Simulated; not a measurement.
# Zn: a trial structure relaxed, part 3 of 3

Where does Zn go from the start given, C type (R-3m, No. 166)?

DFT PBE, scalar-relativistic, plane waves, PAW. The steps go on from the part before.

## Step 4: The relaxation

File input.yaml:

```yaml
crystal:
  lattice:
    - [1.3009693554, 0.7511150076, 21.671757263]
    - [-1.3009693554, 0.7511150076, 21.671757263]
    - [0.0, -1.5022300151, 21.671757263]
  atoms:
    - { symbol: Zn, position: [0.1870823663, 0.1870823663, 0.1870823663] }
    - { symbol: Zn, position: [0.8129176337, 0.8129176337, 0.8129176337] }
    - { symbol: Zn, position: [0.1050227516, 0.1050227516, 0.1050227516] }
    - { symbol: Zn, position: [0.8949772484, 0.8949772484, 0.8949772484] }
    - { symbol: Zn, position: [0.0238095308, 0.0238095308, 0.0238095308] }
    - { symbol: Zn, position: [0.9761904692, 0.9761904692, 0.9761904692] }
    - { symbol: Zn, position: [0.3973616805, 0.3973616805, 0.3973616805] }
    - { symbol: Zn, position: [0.6026383195, 0.6026383195, 0.6026383195] }
basis:
  ecutwfc: 420
kpoints:
  mp_grid: { grid: [18, 18, 18] }
hamiltonian:
  xc: pbe
scf:
  occupations: { method: gaussian, width: 0.1 }
output:
  forces: true
  stress: true
  eigenvalues: true
relax:
  adjacent_minimum: "off"
  f_tol: 0.01
  max_steps: 80
  cell: { stress_tol: 0.05 }
```

Standard output:

```text
Warning: RAYON_NUM_THREADS=4 ignored (pool sized by the plan → 4); use --threads N
basis.fft_grid_basis auto: the FFT boxes are laid along the combinations [[1, 0, -1], [0, 1, -1], [0, 0, 1]] of the cell's own vectors, 2.602, 2.602 and 21.724 Å long. The dense box has 18×18×150 points. Along the cell's own vectors, as sized, it would have 150×150×150, 69.44 times as many. Of the 12 symmetry operations that the crystal satisfies within crystal.symmetry.tolerance (time reversal apart; of a slab, those that keep its plane) the dense box along the cell's own vectors carries 12, and the one as laid loses 8 of those. basis.fft_grid_basis: typed keeps the cell's own vectors: state it where this run's energies or levels are differenced outside the engine with another run's, or held beside a run that keeps those vectors.
Engine: dft, x86_64-unknown-linux-gnu
Pseudopotentials: kind: paw
Pseudopotential: Zn, paw, valence charge 12, recommended cutoff 420 eV (normal), Zn.paw
Functional definition: PBE
  parameter kappa = 0.804
  parameter beta = 0.06672455060314922
  exchange = pbe_x(kappa = kappa, mu = beta*pi^2/3)
  correlation = pbe_c(beta = beta)
Crystal: 8 atoms, lattice volume = 127.063 Å³
Basis set: ecut = 420 eV, 2563 PW (Γ), FFT grids on a1−a3, a2−a3, a3, exchange–correlation on 36×36×300 points (8 copies of the dense FFT grid, shifted against one another)
Bands: 58, of which v1, the nominal top of the filled ones, is band 48 counted from 1 (47 counted from 0)
Symmetry: 12 space group operations
Space group: R-3m (ITA 166), of the structure as read, at distance tolerance 5.0e-5 Å
k-points: 580 of 5832
Non-local potential: Zn, projectors of the file, l = 0: 2, l = 1: 2, l = 2: 3, l = 3: 1
PAW form: soft (Blöchl's): semilocal exchange-correlation on the pseudo side does not see the compensation charge
PAW one-centre angular grid: Zn, 590 points (default); XC on 64 Gauss nodes
Initial density: superposition of atomic densities (neutral atoms: chi_scale 0, normalization atom), corrected by the library's trained network
Initial wavefunctions: pseudopotential atomic-orbital guess
Functional: x = pbe(κ = 0.804, μ = 0.2195149727645171), c = pbe(β = 0.06672455060314922)
SCF iter   1: F=—  HF=-26552.076165 eV  |F-HF|=—  |Δ(HF+E_count)|=         —  Δρ=1.61e-3  dr2=4.24e-2  ethr=1.77e-3  ⟨swp⟩=8.9  Hψ=143371  notcnv=0  defer=401
preconditioner: auto → Kerker (q_TF=auto, 2.604 Å⁻¹)  [metal: Δε(μ)=0.012 eV  Ē_g=11.130 eV  σ=0.100 eV  W_gap=0.07  n_scr=16 (ndim 8)  ℏωp=32.3 eV  f_vac=0.000  D(μ)=1.90/eV (n_scr^D=10)]
SCF iter   2: F=—  HF=-26552.076824 eV  |F-HF|=—  |Δ(HF+E_count)|=   6.58e-4  Δρ=1.09e-3  dr2=2.33e-2  ethr=4.41e-5  ⟨swp⟩=1.1  Hψ=39097  notcnv=0  defer=460
SCF iter   3: F=—  HF=-26552.076586 eV  |F-HF|=—  |Δ(HF+E_count)|=   2.38e-4  Δρ=1.18e-3  dr2=6.04e-3  ethr=2.42e-5  ⟨swp⟩=1.2  Hψ=34413  notcnv=0  defer=460
SCF iter   4: F=—  HF=-26552.075900 eV  |F-HF|=—  |Δ(HF+E_count)|=   6.86e-4  Δρ=2.72e-4  dr2=4.42e-4  ethr=6.29e-6  ⟨swp⟩=2.2  Hψ=50764  notcnv=0  defer=460
SCF iter   5: F=—  HF=-26552.075924 eV  |F-HF|=—  |Δ(HF+E_count)|=   2.40e-5  Δρ=1.33e-4  dr2=7.51e-5  ethr=4.60e-7  ⟨swp⟩=2.2  Hψ=55235  notcnv=0  defer=460
SCF iter   6: F=—  HF=-26552.075922 eV  |F-HF|=—  |Δ(HF+E_count)|=   1.48e-6  Δρ=1.21e-4  dr2=2.05e-5  ethr=7.83e-8  ⟨swp⟩=2.0  Hψ=55206  notcnv=0  defer=461
SCF iter   7: F=—  HF=-26552.075915 eV  |F-HF|=—  |Δ(HF+E_count)|=   7.60e-6  Δρ=4.21e-5  dr2=7.63e-6  ethr=2.14e-8  ⟨swp⟩=2.0  Hψ=57010  notcnv=0  defer=461
SCF iter   8: F=—  HF=-26552.075915 eV  |F-HF|=—  |Δ(HF+E_count)|=   1.83e-7  Δρ=1.72e-5  dr2=6.17e-7  ethr=7.95e-9  ⟨swp⟩=1.0  Hψ=31766  notcnv=0  defer=461
SCF iter   9: F=-26552.075915 eV  HF=-26552.075915 eV  |F-HF|=4.86e-8  |Δ(HF+E_count)|=   4.77e-8  Δρ=4.81e-6  dr2=4.06e-8  ethr=1.04e-10  ⟨swp⟩=9.1  Hψ=193884  notcnv=0
SCF 1 converged in 9 iterations: F = -26552.075915 eV  dr2 = 4.06e-8
relax step   1: F+E_penalty+E_count = -26552.07591498 eV  Δ(F+E_penalty+E_count) = +0.000e0 eV  max|allowed force component| = 3.950e-2 eV/Å  Δτ_max = 0.0000 Å  P = +0.191 GPa  Ω = 127.063 Å³  (9 SCF iters, dr2 threshold 1.00e-7 eV, accepted)
Crystal: 8 atoms, lattice volume = 125.298 Å³
Basis set: ecut = 420 eV, 2513 PW (Γ), FFT grids on a1−a3, a2−a3, a3, exchange–correlation on 36×36×300 points (8 copies of the dense FFT grid, shifted against one another)
Initial density: handed on by an earlier stage of this run
Initial wavefunctions: those handed on with the density
iter 1 solved again at ethr=1.24e-5 eV; its pass at ethr=3.10e-3 eV (dr2=1.19e-2 eV) is discarded
SCF iter   1: F=—  HF=-26552.102477 eV  |F-HF|=—  |Δ(HF+E_count)|=         —  Δρ=2.39e-3  dr2=1.27e-2  ethr=1.24e-5  ⟨swp⟩=2.2  Hψ=188882  notcnv=0
preconditioner: auto → Kerker (q_TF=auto, 2.610 Å⁻¹)  [metal: Δε(μ)=0.002 eV  Ē_g=11.195 eV  σ=0.100 eV  W_gap=0.01  n_scr=16 (ndim 8)  ℏωp=32.5 eV  f_vac=0.000  D(μ)=1.99/eV (n_scr^D=10)]
SCF iter   2: F=—  HF=-26552.101731 eV  |F-HF|=—  |Δ(HF+E_count)|=   7.46e-4  Δρ=1.41e-3  dr2=5.26e-3  ethr=1.24e-5  ⟨swp⟩=1.0  Hψ=33706  notcnv=0
SCF iter   3: F=—  HF=-26552.101997 eV  |F-HF|=—  |Δ(HF+E_count)|=   2.66e-4  Δρ=1.04e-3  dr2=1.86e-3  ethr=5.48e-6  ⟨swp⟩=2.0  Hψ=55954  notcnv=0
SCF iter   4: F=—  HF=-26552.101455 eV  |F-HF|=—  |Δ(HF+E_count)|=   5.42e-4  Δρ=3.02e-4  dr2=1.57e-4  ethr=1.94e-6  ⟨swp⟩=2.0  Hψ=57102  notcnv=0
SCF iter   5: F=—  HF=-26552.101448 eV  |F-HF|=—  |Δ(HF+E_count)|=   6.97e-6  Δρ=9.35e-5  dr2=3.57e-5  ethr=1.63e-7  ⟨swp⟩=2.6  Hψ=62047  notcnv=0
SCF iter   6: F=—  HF=-26552.101448 eV  |F-HF|=—  |Δ(HF+E_count)|=   4.17e-7  Δρ=6.28e-5  dr2=9.17e-6  ethr=3.72e-8  ⟨swp⟩=2.0  Hψ=53791  notcnv=0
SCF iter   7: F=—  HF=-26552.101447 eV  |F-HF|=—  |Δ(HF+E_count)|=   7.78e-7  Δρ=3.16e-5  dr2=6.23e-6  ethr=9.56e-9  ⟨swp⟩=2.0  Hψ=54678  notcnv=0
SCF iter   8: F=—  HF=-26552.101447 eV  |F-HF|=—  |Δ(HF+E_count)|=   3.31e-7  Δρ=1.24e-5  dr2=1.10e-6  ethr=6.49e-9  ⟨swp⟩=1.0  Hψ=33640  notcnv=0
SCF iter   9: F=-26552.101447 eV  HF=-26552.101447 eV  |F-HF|=7.64e-8  |Δ(HF+E_count)|=   4.68e-8  Δρ=3.38e-6  dr2=7.88e-8  ethr=8.33e-10  ⟨swp⟩=5.8  Hψ=130809  notcnv=0
SCF 2 converged in 9 iterations: F = -26552.101447 eV  dr2 = 7.88e-8
relax step   2: F+E_penalty+E_count = -26552.10144701 eV  Δ(F+E_penalty+E_count) = -2.553e-2 eV  max|allowed force component| = 1.760e-2 eV/Å  Δτ_max = 0.0679 Å  P = +0.552 GPa  Ω = 125.298 Å³  energy of the carried Pulay correction = +1.041e-3 eV  (9 SCF iters, dr2 threshold 8.00e-7 eV, accepted)
Crystal: 8 atoms, lattice volume = 125.374 Å³
Basis set: ecut = 420 eV, 2511 PW (Γ), FFT grids on a1−a3, a2−a3, a3, exchange–correlation on 36×36×300 points (8 copies of the dense FFT grid, shifted against one another)
iter 1 solved again at ethr=3.46e-6 eV; its pass at ethr=3.10e-3 eV (dr2=3.32e-3 eV) is discarded
SCF iter   1: F=—  HF=-26552.110660 eV  |F-HF|=—  |Δ(HF+E_count)|=         —  Δρ=1.50e-3  dr2=3.70e-3  ethr=3.46e-6  ⟨swp⟩=2.2  Hψ=189359  notcnv=0
preconditioner: auto → Kerker (q_TF=auto, 2.610 Å⁻¹)  [metal: Δε(μ)=0.001 eV  Ē_g=11.194 eV  σ=0.100 eV  W_gap=0.01  n_scr=16 (ndim 8)  ℏωp=32.5 eV  f_vac=0.000  D(μ)=1.69/eV (n_scr^D=10)]
SCF iter   2: F=—  HF=-26552.110412 eV  |F-HF|=—  |Δ(HF+E_count)|=   2.48e-4  Δρ=7.87e-4  dr2=1.75e-3  ethr=3.46e-6  ⟨swp⟩=2.2  Hψ=56523  notcnv=0
SCF iter   3: F=—  HF=-26552.110384 eV  |F-HF|=—  |Δ(HF+E_count)|=   2.84e-5  Δρ=6.65e-4  dr2=7.38e-4  ethr=1.82e-6  ⟨swp⟩=2.0  Hψ=55709  notcnv=0
SCF iter   4: F=—  HF=-26552.110202 eV  |F-HF|=—  |Δ(HF+E_count)|=   1.82e-4  Δρ=1.49e-4  dr2=1.36e-4  ethr=7.69e-7  ⟨swp⟩=2.0  Hψ=57204  notcnv=0
SCF iter   5: F=—  HF=-26552.110196 eV  |F-HF|=—  |Δ(HF+E_count)|=   5.67e-6  Δρ=4.95e-5  dr2=2.08e-5  ethr=1.42e-7  ⟨swp⟩=1.1  Hψ=33745  notcnv=0
SCF iter   6: F=—  HF=-26552.110198 eV  |F-HF|=—  |Δ(HF+E_count)|=   2.24e-6  Δρ=7.73e-5  dr2=8.01e-6  ethr=2.16e-8  ⟨swp⟩=2.0  Hψ=57455  notcnv=0
SCF iter   7: F=—  HF=-26552.110195 eV  |F-HF|=—  |Δ(HF+E_count)|=   2.65e-6  Δρ=3.06e-5  dr2=3.13e-6  ethr=8.34e-9  ⟨swp⟩=2.0  Hψ=58375  notcnv=0
SCF iter   8: F=-26552.110195 eV  HF=-26552.110195 eV  |F-HF|=2.41e-7  |Δ(HF+E_count)|=   4.04e-7  Δρ=8.70e-6  dr2=3.10e-7  ethr=8.33e-10  ⟨swp⟩=5.2  Hψ=162399  notcnv=0
SCF 3 converged in 8 iterations: F = -26552.110195 eV  dr2 = 3.10e-7
relax step   3: F+E_penalty+E_count = -26552.11019485 eV  Δ(F+E_penalty+E_count) = -8.748e-3 eV  max|allowed force component| = 1.318e-2 eV/Å  Δτ_max = 0.0251 Å  P = -0.076 GPa  Ω = 125.374 Å³  energy of the carried Pulay correction = +9.956e-4 eV  (8 SCF iters, dr2 threshold 8.00e-7 eV, accepted)
[... 12 lines left out ...]
relax step   4: F+E_penalty+E_count = -26552.11024705 eV  Δ(F+E_penalty+E_count) = -5.220e-5 eV  max|allowed force component| = 2.254e-2 eV/Å  Δτ_max = 0.0274 Å  P = -0.010 GPa  Ω = 125.105 Å³  energy of the carried Pulay correction = +1.156e-3 eV  (8 SCF iters, dr2 threshold 3.11e-8 eV, rejected (line search))
[... 16 lines left out ...]
relax step   5: F+E_penalty+E_count = -26552.11051722 eV  Δ(F+E_penalty+E_count) = -3.224e-4 eV  max|allowed force component| = 2.343e-3 eV/Å  Δτ_max = 0.0097 Å  P = +0.001 GPa  Ω = 125.222 Å³  energy of the carried Pulay correction = +1.086e-3 eV  (11 SCF iters, accepted)
Basis set: ecut = 420 eV, 2511 PW (Γ), FFT grids on a1−a3, a2−a3, a3, exchange–correlation on 36×36×288 points (8 copies of the dense FFT grid, shifted against one another)
Initial wavefunctions: pseudopotential atomic-orbital guess (no wavefunctions were taken with the density)
iter 1 solved again at ethr=3.41e-8 eV; its pass at ethr=3.10e-3 eV (dr2=3.27e-5 eV) is discarded
SCF iter   1: F=—  HF=-26552.108863 eV  |F-HF|=—  |Δ(HF+E_count)|=         —  Δρ=3.75e-4  dr2=4.40e-6  ethr=3.41e-8  ⟨swp⟩=3.6  Hψ=249286  notcnv=0
preconditioner: auto → Kerker (q_TF=auto, 2.610 Å⁻¹)  [metal: Δε(μ)=0.003 eV  Ē_g=11.194 eV  σ=0.100 eV  W_gap=0.02  n_scr=16 (ndim 8)  ℏωp=32.5 eV  f_vac=0.000  D(μ)=1.71/eV (n_scr^D=10)]
SCF iter   2: F=—  HF=-26552.109224 eV  |F-HF|=—  |Δ(HF+E_count)|=   3.62e-4  Δρ=1.97e-4  dr2=2.73e-6  ethr=4.58e-9  ⟨swp⟩=2.0  Hψ=57737  notcnv=0
SCF iter   3: F=—  HF=-26552.109337 eV  |F-HF|=—  |Δ(HF+E_count)|=   1.13e-4  Δρ=6.57e-5  dr2=1.42e-7  ethr=2.85e-9  ⟨swp⟩=2.0  Hψ=55982  notcnv=0
SCF iter   4: F=—  HF=-26552.109352 eV  |F-HF|=—  |Δ(HF+E_count)|=   1.48e-5  Δρ=3.91e-6  dr2=6.41e-9  ethr=1.48e-10  ⟨swp⟩=2.0  Hψ=61591  notcnv=0
SCF iter   5: F=—  HF=-26552.109352 eV  |F-HF|=—  |Δ(HF+E_count)|=   4.48e-8  Δρ=1.61e-6  dr2=1.71e-9  ethr=6.68e-12  ⟨swp⟩=2.1  Hψ=60351  notcnv=0
SCF iter   6: F=—  HF=-26552.109352 eV  |F-HF|=—  |Δ(HF+E_count)|=   4.42e-9  Δρ=8.52e-7  dr2=1.00e-9  ethr=1.78e-12  ⟨swp⟩=2.0  Hψ=60526  notcnv=0
SCF iter   7: F=—  HF=-26552.109352 eV  |F-HF|=—  |Δ(HF+E_count)|=  3.09e-10  Δρ=1.98e-7  dr2=3.23e-10  ethr=1.04e-12  ⟨swp⟩=2.0  Hψ=57730  notcnv=0
SCF iter   8: F=—  HF=-26552.109352 eV  |F-HF|=—  |Δ(HF+E_count)|=  1.09e-11  Δρ=8.16e-8  dr2=1.29e-10  ethr=1.00e-12  ⟨swp⟩=1.0  Hψ=33640  notcnv=0
SCF iter   9: F=-26552.109352 eV  HF=-26552.109352 eV  |F-HF|=1.09e-11  |Δ(HF+E_count)|=    0.00e0  Δρ=3.37e-8  dr2=4.93e-12  ethr=1.00e-12  ⟨swp⟩=4.8  Hψ=126968  notcnv=0
SCF 6 converged in 9 iterations: F = -26552.109352 eV  dr2 = 4.93e-12
relax step   6: F+E_penalty+E_count = -26552.10935195 eV  Δ(F+E_penalty+E_count) = +1.165e-3 eV  max|allowed force component| = 2.375e-3 eV/Å  Δτ_max = 0.0000 Å  P = -0.004 GPa  Ω = 125.222 Å³  stress off target by 1.15e-2 GPa  SCF on the basis re-selected at this cell (its energy is not comparable with the rows above)  (9 SCF iters)
basis re-selected at this cell: Δ(F+E_penalty+E_count) = +1.165e-3 eV, ΔP = -0.005 GPa vs the last step (what re-selecting the basis moved, of the pressure what is left beyond the Pulay correction that the steps carried, after the strain that the cell walked since its last selection, with what the two solves' SCF thresholds leave and, on support functions, any second-order correction that the steps lacked; it is no measure of the basis error at this ecutwfc). The dense FFT grid was sized anew with the basis: this SCF ran on 18×18×144 points, the steps before it on 18×18×150, so part of this shift can come from that change (see relax.cell in the input reference). This SCF's stress stands 1.15e-2 GPa from its target on what of the cell is left free (relax.cell.stress_tol is 5.00e-2 GPa) and its largest allowed force component is 2.37e-3 eV/Å (relax.f_tol is 1.00e-2 eV/Å): within both
SCF converged after 9 iterations
Free energy (F): -26552.109352 eV
Harris-Foulkes:  -26552.109352 eV  (|F-HF|=1.09e-11)
Internal energy: -26552.100802 eV  (E = F + TS)
E sigma→0 (E₀):  -26552.105077 eV
Entropy (-TS):   -0.008550 eV (-1.069 meV/atom)
Fermi energy:    10.506547 eV
--- Per-component energies (eV) ---
  E_band       = 349.893664
  E_kinetic    = 1047.534923
  E_local      = -12822.802807  (includes V_loc(G=0)·N_el)
  E_nonlocal   = 4882.500717
  E_hartree    = 5397.123196
  E_xc         = -1101.707162
  E_vxc        = -420.851168  (∫ρ·V_xc dr)
  E_paw        = -14596.516898  (= ΣΔE_a)
  E_vpaw       = -3130.731506  (= ΣTr[D̂ρ^β])
  E_aug_tail   = -0.002945  (compensation charges beyond the density's cutoff)
  E_ewald      = -9358.229827
  E_smearing   = -0.008550  (= −TS)
  E_closure    = -0.000000  (closes the sum)
  Σ components = -26552.109352   (vs F -26552.109352, Δ=0.00e0)
--- Forces (eV/Å), atoms counted from 1 ---
  atom   1  Zn     0.00000000    -0.00000000    -0.00118789
  atom   2  Zn     0.00000000     0.00000000     0.00118789
  atom   3  Zn     0.00000000    -0.00000000    -0.00237495
  atom   4  Zn     0.00000000     0.00000000     0.00237495
  atom   5  Zn     0.00000000    -0.00000000    -0.00168302
  atom   6  Zn     0.00000000     0.00000000     0.00168302
  atom   7  Zn     0.00000000     0.00000000     0.00139259
  atom   8  Zn     0.00000000    -0.00000000    -0.00139259
  max |Σ_I F_I| component: 0.00e0 eV/Å
--- Stress (GPa, compression-positive) ---
        0.000285      -0.000000      -0.000000
       -0.000000       0.000285      -0.000000
       -0.000000      -0.000000      -0.011548
  P = ⅓ Tr σ = -0.0037 GPa (-0.037 kbar)
--- Band table (eV; the first three rows and the last of 580) ---
  k-point 0: bands = ["0.2830", "0.5345", "0.7869", "1.3637", "1.5361", "1.8668", "1.8946", "1.9724", "2.6555", "2.6962", "2.7355", "2.9224", "2.9224", "2.9230", "2.9230", "2.9396", "2.9396", "2.9605", "2.9605", "2.9801", "2.9801", "2.9803", "2.9803", "2.9979", "3.0569", "3.0569", "3.0648", "3.0648", "3.1081", "3.3738", "3.3738", "3.3979", "3.3979", "3.4357", "3.4357", "3.4726", "3.4726", "3.5014", "3.5014", "3.5158", "3.5158", "3.5654", "3.5654", "3.5916", "3.5916", "4.2653", "4.5889", "6.8163", "6.8935", "9.8504", "10.2543", "13.7300", "14.0875", "18.0309", "18.5711", "21.9964", "25.1847", "28.9886"]
  k-point 1: bands = ["0.3777", "0.6276", "0.8796", "1.4458", "1.6147", "1.9200", "1.9473", "2.0221", "2.6674", "2.7049", "2.7414", "2.9086", "2.9112", "2.9266", "2.9437", "2.9449", "2.9457", "2.9619", "2.9654", "2.9673", "2.9826", "2.9862", "3.0024", "3.0026", "3.0438", "3.0485", "3.0792", "3.0821", "3.0869", "3.3546", "3.3660", "3.3863", "3.3913", "3.4264", "3.4309", "3.4411", "3.4543", "3.4688", "3.4987", "3.5080", "3.5146", "3.5277", "3.5638", "3.5774", "3.5896", "4.3811", "4.7004", "6.8517", "7.0546", "9.9390", "10.3550", "13.8087", "14.1919", "18.1124", "18.6708", "22.0979", "25.2168", "27.0697"]
  k-point 2: bands = ["0.6578", "0.9018", "1.1516", "1.6802", "1.8353", "2.0635", "2.0915", "2.1607", "2.6981", "2.7270", "2.7542", "2.8716", "2.8813", "2.8926", "2.9011", "2.9330", "2.9365", "2.9540", "2.9956", "3.0098", "3.0115", "3.0148", "3.0262", "3.0376", "3.0464", "3.0669", "3.0671", "3.1437", "3.1510", "3.2453", "3.2746", "3.3307", "3.3448", "3.3593", "3.3733", "3.3958", "3.4175", "3.4521", "3.4575", "3.4909", "3.5106", "3.5590", "3.5838", "3.6036", "3.6480", "4.6533", "4.9909", "6.9974", "7.4781", "10.2036", "10.6557", "14.0466", "14.4986", "18.3539", "18.9635", "22.3938", "24.3564", "24.5320"]
  k-point 579: bands = ["0.3015", "0.4692", "0.9127", "1.1860", "1.6867", "1.7915", "1.9188", "1.9716", "2.6565", "2.6853", "2.7899", "2.8384", "2.9224", "2.9224", "2.9230", "2.9230", "2.9396", "2.9396", "2.9605", "2.9605", "2.9802", "2.9802", "2.9802", "2.9802", "3.0569", "3.0569", "3.0648", "3.0648", "3.3736", "3.3736", "3.3986", "3.3986", "3.4341", "3.4341", "3.4450", "3.4769", "3.4769", "3.4954", "3.4954", "3.5190", "3.5190", "3.5651", "3.5651", "3.5917", "3.5917", "3.7048", "5.3868", "5.6979", "8.1792", "8.5371", "11.6981", "12.1203", "15.7948", "16.2997", "20.2554", "20.8830", "26.1634", "27.5102"]
--- Relaxed structure (5 steps of the walk, 4 accepted, 1 SCFs on fresh bases) ---
  F+E_penalty+E_count = -26552.10935195 eV   max|allowed force component| = 2.375e-3 eV/Å   (the final SCF, on the basis selected at the relaxed cell)
  cell:  # Å, volume = 125.2219 Å³
    - [1.313961994783453, 0.7586163114092731, 20.937459329529]
    - [-1.313961994783453, 0.7586163114092731, 20.937459329529]
    - [-1.5063973969612803e-34, -1.5172326227702269, 20.937459329530746]
  atoms:
    - { symbol: Zn, position: [0.1869272714719145, 0.1869272714719145, 0.1869272714719145] }
    - { symbol: Zn, position: [0.8130727285280857, 0.8130727285280857, 0.8130727285280857] }
    - { symbol: Zn, position: [0.10543304259988084, 0.10543304259988084, 0.10543304259988084] }
    - { symbol: Zn, position: [0.8945669574001195, 0.8945669574001195, 0.8945669574001194] }
    - { symbol: Zn, position: [0.024667616585376445, 0.024667616585376445, 0.024667616585376438] }
    - { symbol: Zn, position: [0.9753323834146237, 0.9753323834146237, 0.9753323834146236] }
    - { symbol: Zn, position: [0.39840890306432897, 0.39840890306432897, 0.398408903064329] }
    - { symbol: Zn, position: [0.6015910969356713, 0.6015910969356713, 0.6015910969356713] }
```

Wall time 7.1 min (4 threads of an x86-64 CPU, shared host); peak memory 2.9 GiB.

Step by step:

```csv
step,energy from step 1 (eV/cell),largest force component (eV/Å),pressure (GPa),volume (Å³)
1,0.0000,0.0395,0.19,127.06
2,-0.0255,0.0176,0.55,125.30
3,-0.0343,0.0132,-0.08,125.37
4,-0.0343,0.0225,-0.01,125.10
5,-0.0346,0.0023,0.00,125.22
6,-0.0334,0.0024,0.00,125.22
```

Step 1 is the start. Step 6 repeats the geometry before it on a plane-wave basis chosen anew for that cell, so its energy need not be comparable with the rows above.

Lengths and angles in the start's conventional setting:

|  | before | after | change |
| --- | --- | --- | --- |
| a (Å) | 2.602 | 2.628 | +1.0 % |
| b (Å) | 2.602 | 2.628 | +1.0 % |
| c (Å) | 65.015 | 62.812 | -3.4 % |
| volume (Å³/atom) | 15.88 | 15.65 | -1.4 % |
| shortest distance (Å) | 2.602 | 2.628 | +1.0 % |
| space group (0.01 Å) | R-3m | R-3m | same |

Forces and stress were held to the start's 12 operations: a distortion of lower symmetry was not tested.

## Step 5: Results

This closing draws on all 3 parts. Changes of volume or cell count from the first structure of part 1.

| quantity | value |
| --- | --- |
| cell (conventional) | a = 2.628 Å, b = 2.628 Å, c = 62.812 Å, α = 90.00°, β = 90.00°, γ = 120.00° |
| space group | R-3m (No. 166) |
| volume | 15.65 Å³/atom |
| gap on the mesh | none (metal) |

In words: The space group stayed R-3m, and from the first guess the volume went from 17.63 to 15.65 Å³/atom.
